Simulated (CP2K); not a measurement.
# B3LYP/def2-SVPD run of SiHF3 (SMILES F[SiH](F)F)

Aim: the energy change on altering one bond length of SiHF3 at B3LYP/def2-SVPD, from 2 runs. 

Program for the calculation: CP2K 2026.2.

2 further runs of the same task are left out: 2 that didn't finish.

## Step 1: The molecule

SiHF3: 5 atoms, total charge 0, spin state singlet. As SMILES, `F[SiH](F)F`. The shape is that of a PBE0-D4/def2-TZVP optimisation.

Bond lengths: F1–Si2 1.573 Å, Si2–F3 1.573 Å, Si2–F4 1.573 Å, Si2–H5 1.461 Å. Angles: F1–Si2–F3 108.3°, F1–Si2–F4 108.3°, F3–Si2–F4 108.3°, F1–Si2–H5 110.7°, F3–Si2–H5 110.7°, F4–Si2–H5 110.7°.

## Step 2: A single-point energy at B3LYP/def2-SVPD

molecule.xyz reads:

```xyz
5

F     -0.447100    -0.082200     1.491300
Si     0.040700     0.001700    -0.001800
F     -0.597100     1.281400    -0.657200
F     -0.495900    -1.263300    -0.767200
H      1.499400     0.062400    -0.065100
```

calc.inp reads:

```
&GLOBAL
  PROJECT calc
  RUN_TYPE ENERGY
  PRINT_LEVEL MEDIUM
&END GLOBAL
&FORCE_EVAL
  METHOD QUICKSTEP
  &DFT
    BASIS_SET_FILE_NAME ./def2_svpd.basis
    POTENTIAL_FILE_NAME POTENTIAL
    &QS
      METHOD GAPW
      EPS_DEFAULT 1.0E-10
    &END QS
    &MGRID
      CUTOFF 280
      REL_CUTOFF 50
      NGRIDS 4
    &END MGRID
    &POISSON
      PERIODIC NONE
      POISSON_SOLVER MULTIPOLE
    &END POISSON
    &SCF
      SCF_GUESS ATOMIC
      EPS_SCF 1.0E-07
      MAX_SCF 80
      ADDED_MOS 3
      &DIAGONALIZATION
        ALGORITHM STANDARD
      &END DIAGONALIZATION
      &MIXING
        METHOD DIRECT_P_MIXING
        ALPHA 0.4
      &END MIXING
    &END SCF
    &XC
      &XC_FUNCTIONAL
        &HYB_GGA_XC_B3LYP
        &END HYB_GGA_XC_B3LYP
      &END XC_FUNCTIONAL
      &HF
        FRACTION 0.2
        &SCREENING
          EPS_SCHWARZ 1.0E-10
        &END SCREENING
        &MEMORY
          MAX_MEMORY 1050
        &END MEMORY
      &END HF
    &END XC
    &PRINT
      &MOMENTS
        PERIODIC F
        REFERENCE COM
        MAX_MOMENT 1
      &END MOMENTS
      &MO ON
        ENERGIES T
        OCCUPATION_NUMBERS T
        NDIGITS 6
        &EACH
          QS_SCF 0
        &END EACH
        ADD_LAST NUMERIC
      &END MO
      &LOWDIN ON
      &END LOWDIN
      &HIRSHFELD OFF
      &END HIRSHFELD
    &END PRINT
  &END DFT
  &SUBSYS
    &CELL
      ABC 10.7 11.1 10.9
      PERIODIC NONE
    &END CELL
    &TOPOLOGY
      COORD_FILE_NAME molecule.xyz
      COORD_FILE_FORMAT XYZ
      &CENTER_COORDINATES
      &END CENTER_COORDINATES
    &END TOPOLOGY
    &KIND F
      BASIS_SET def2-SVPD
      POTENTIAL ALL
      LEBEDEV_GRID 194
      RADIAL_GRID 100
    &END KIND
    &KIND Si
      BASIS_SET def2-SVPD
      POTENTIAL ALL
      LEBEDEV_GRID 194
      RADIAL_GRID 100
    &END KIND
    &KIND H
      BASIS_SET def2-SVPD
      POTENTIAL ALL
      LEBEDEV_GRID 194
      RADIAL_GRID 100
    &END KIND
  &END SUBSYS
&END FORCE_EVAL
```

Run with:

```sh
$ OMP_NUM_THREADS=1 cp2k.psmp calc.inp > calc.out
```

Output:

```text
CP2K| version string:                                       CP2K version 2026.2
[...]
 GLOBAL| Method name                                                        CP2K
[...]
 GLOBAL| Run type                                                         ENERGY
[...]
 DFT| Spin restricted Kohn-Sham (RKS) calculation                            RKS
 DFT| Multiplicity                                                             1
[...]
 DFT| Charge                                                                   0
[...]
 FUNCTIONAL| HYB_GGA_XC_B3LYP:
[...]
 QS| Method:                                                                GAPW
[...]
 QS| Density cutoff [a.u.]:                                                140.0
[...]
 QS| Relative density cutoff [a.u.]:                                        25.0
[...]
                             - Atoms:                                          5
[...]
                             - Spherical basis functions:                    101
[...]
 Number of electrons:                                                         42
[...]
     1 P_Mix/Diag. 0.40E+00    5.4     0.87597329      -589.8971677566 -5.90E+02
[...]
    14 DIIS/Diag.  0.19E-07    2.0     5.0973E-09      -589.5210104470  3.41E-13
  *** SCF run converged in    14 steps ***
[...]
  Overlap energy of the core charge distribution:               0.00000023985410
  Self energy of the core charge distribution:               -440.76105025799143
  Core Hamiltonian energy:                                   -174.83525249547705
  Hartree energy:                                              84.73610411055478
  Exchange-correlation energy:                                -11.95745896967562
  Hartree-Fock Exchange energy:                               -10.19463160988213
[...]
                     Mulliken Population Analysis
 #  Atom  Element  Kind  Atomic population                           Net charge
       1     F        1          9.589059                             -0.589059
       2     Si       2         12.169747                              1.830253
       3     F        1          9.589035                             -0.589035
       4     F        1          9.589018                             -0.589018
       5     H        3          1.063140                             -0.063140
 # Total charge                             42.000000                 -0.000000
[...]
  Dipole moment [Debye]
    X=  0.1437151E+01 Y=  0.5983535E-01 Z= -0.6254096E-01  Total=      1.4397551
 ENERGY| Total FORCE_EVAL ( QS ) energy [hartree]           -589.521010446991909
[...]
```

Wall time 33 s (1 thread of Arm Neoverse V1, shared host); peak memory 0.79 GiB.

## Step 3: The distorted shape

Changes to calc.inp since step 2:

```diff
@@ -1,3 +1,3 @@
 &GLOBAL
-  PROJECT calc
+  PROJECT_NAME calc
   RUN_TYPE ENERGY
@@ -5,4 +5,5 @@
 &END GLOBAL
+
 &FORCE_EVAL
-  METHOD QUICKSTEP
+  METHOD QS
   &DFT
@@ -14,2 +15,3 @@
     &END QS
+    # plane-wave cutoff in Ry
     &MGRID
@@ -26,12 +28,13 @@
       EPS_SCF 1.0E-07
-      MAX_SCF 80
-      ADDED_MOS 3
-      &DIAGONALIZATION
-        ALGORITHM STANDARD
-      &END DIAGONALIZATION
-      &MIXING
-        METHOD DIRECT_P_MIXING
-        ALPHA 0.4
-      &END MIXING
+      MAX_SCF 40
+      &OT
+        MINIMIZER CG
+        PRECONDITIONER FULL_SINGLE_INVERSE
+      &END OT
+      &OUTER_SCF
+        EPS_SCF 1.0E-07
+        MAX_SCF 10
+      &END OUTER_SCF
     &END SCF
+    # functional
     &XC
@@ -57,11 +60,7 @@
       &END MOMENTS
-      &MO ON
-        ENERGIES T
-        OCCUPATION_NUMBERS T
-        NDIGITS 6
-        &EACH
-          QS_SCF 0
-        &END EACH
-        ADD_LAST NUMERIC
-      &END MO
+      &MO_CUBES
+        NLUMO 3
+        NHOMO -1
+        WRITE_CUBE F
+      &END MO_CUBES
       &LOWDIN ON
@@ -70,12 +69,24 @@
       &END HIRSHFELD
+      &MO_MOLDEN ON
+        NDIGITS 8
+        NLUMO 3
+      &END MO_MOLDEN
     &END PRINT
   &END DFT
+  # structure
   &SUBSYS
+    # vacuum box
     &CELL
-      ABC 10.7 11.1 10.9
+      ABC 11.2 12.7 11.8
       PERIODIC NONE
     &END CELL
+    &COORD
+      UNIT bohr
+      F      0.3719548     2.7133122     4.5538507
+      Si     1.2937632     2.8718603     1.7323006
+      F      0.0884959     5.2901428     0.4937741
+      F     -0.9371152    -2.3872910    -1.4497979
+      H      4.0503067     2.9865666     1.6126809
+    &END COORD
     &TOPOLOGY
-      COORD_FILE_NAME molecule.xyz
-      COORD_FILE_FORMAT XYZ
       &CENTER_COORDINATES
```

Run with:

```sh
$ OMP_NUM_THREADS=1 cp2k.psmp -i calc.inp > calc.out 2>&1
```

Output:

```text
CP2K| version string:                                       CP2K version 2026.2
[...]
 GLOBAL| Method name                                                        CP2K
[...]
 GLOBAL| Run type                                                         ENERGY
[...]
 DFT| Spin restricted Kohn-Sham (RKS) calculation                            RKS
 DFT| Multiplicity                                                             1
[...]
 DFT| Charge                                                                   0
[...]
 FUNCTIONAL| HYB_GGA_XC_B3LYP:
[...]
 QS| Method:                                                                GAPW
[...]
 QS| Density cutoff [a.u.]:                                                140.0
[...]
 QS| Relative density cutoff [a.u.]:                                        25.0
[...]
                             - Atoms:                                          5
[...]
                             - Spherical basis functions:                    101
[...]
 Number of electrons:                                                         42
[...]
     1 OT CG       0.80E-01    5.2     0.66768032      -574.8815094408 -5.75E+02
[...]
    12 OT CG       0.88E-03    2.2     0.00000009      -589.2916803473  1.14E-13
  *** SCF run converged in    12 steps ***
[...]
  Overlap energy of the core charge distribution:               0.00000017854365
  Self energy of the core charge distribution:               -440.76105025799143
  Core Hamiltonian energy:                                   -175.40106569717906
  Hartree energy:                                              85.44615351372752
  Exchange-correlation energy:                                -11.82861244439516
  Hartree-Fock Exchange energy:                               -10.12810063685866
[...]
                     Mulliken Population Analysis
 #  Atom  Element  Kind  Atomic population                           Net charge
       1     F        1          9.505598                             -0.505598
       2     Si       2         12.496717                              1.503283
       3     F        1          9.505327                             -0.505327
       4     F        1          9.556905                             -0.556905
       5     H        3          0.935453                              0.064547
 # Total charge                             42.000000                  0.000000
[...]
  Dipole moment [Debye]
    X=  0.3934723E+01 Y=  0.5679779E+01 Z=  0.3335791E+01  Total=      7.6726417
[...]
 HOMO - LUMO gap [eV] :    2.029560
 ENERGY| Total FORCE_EVAL ( QS ) energy [hartree]           -589.291680347340503
[...]
```

Run time: 22 min. Hardware: 1 thread of Arm Neoverse V1, shared host; peak memory 0.88 GiB.

## Step 4: Summary of results

At B3LYP/def2-SVPD:

| quantity | value |
| --- | --- |
| first shape: total energy | -589.52101 Eh |
| first shape: dipole moment | 1.44 D |
| first shape: HOMO energy | -11.11 eV |
| first shape: LUMO energy | 0.24 eV |
| first shape: HOMO–LUMO gap | 11.35 eV |
| distorted shape: total energy | -589.29168 Eh |
| distorted shape: dipole moment | 7.67 D |
| distorted shape: HOMO energy | -8.01 eV |
| distorted shape: LUMO energy | -5.98 eV |
| distorted shape: HOMO–LUMO gap | 2.03 eV |
| energy change with the Si2–F4 bond stretched from 1.573 to 3.460 Å | 6.240 eV |

What this shows: One bond (distorted shape) is far stretched, which a spin-restricted single reference describes badly; a broken-symmetry solution may lie lower. With the Si2–F4 bond stretched from 1.573 to 3.460 Å the energy rises by 6.24 eV (602 kJ/mol). The first shape isn't relaxed at this level, so the change isn't measured from a minimum. A restricted reference can't describe the breaking bond well at this length.
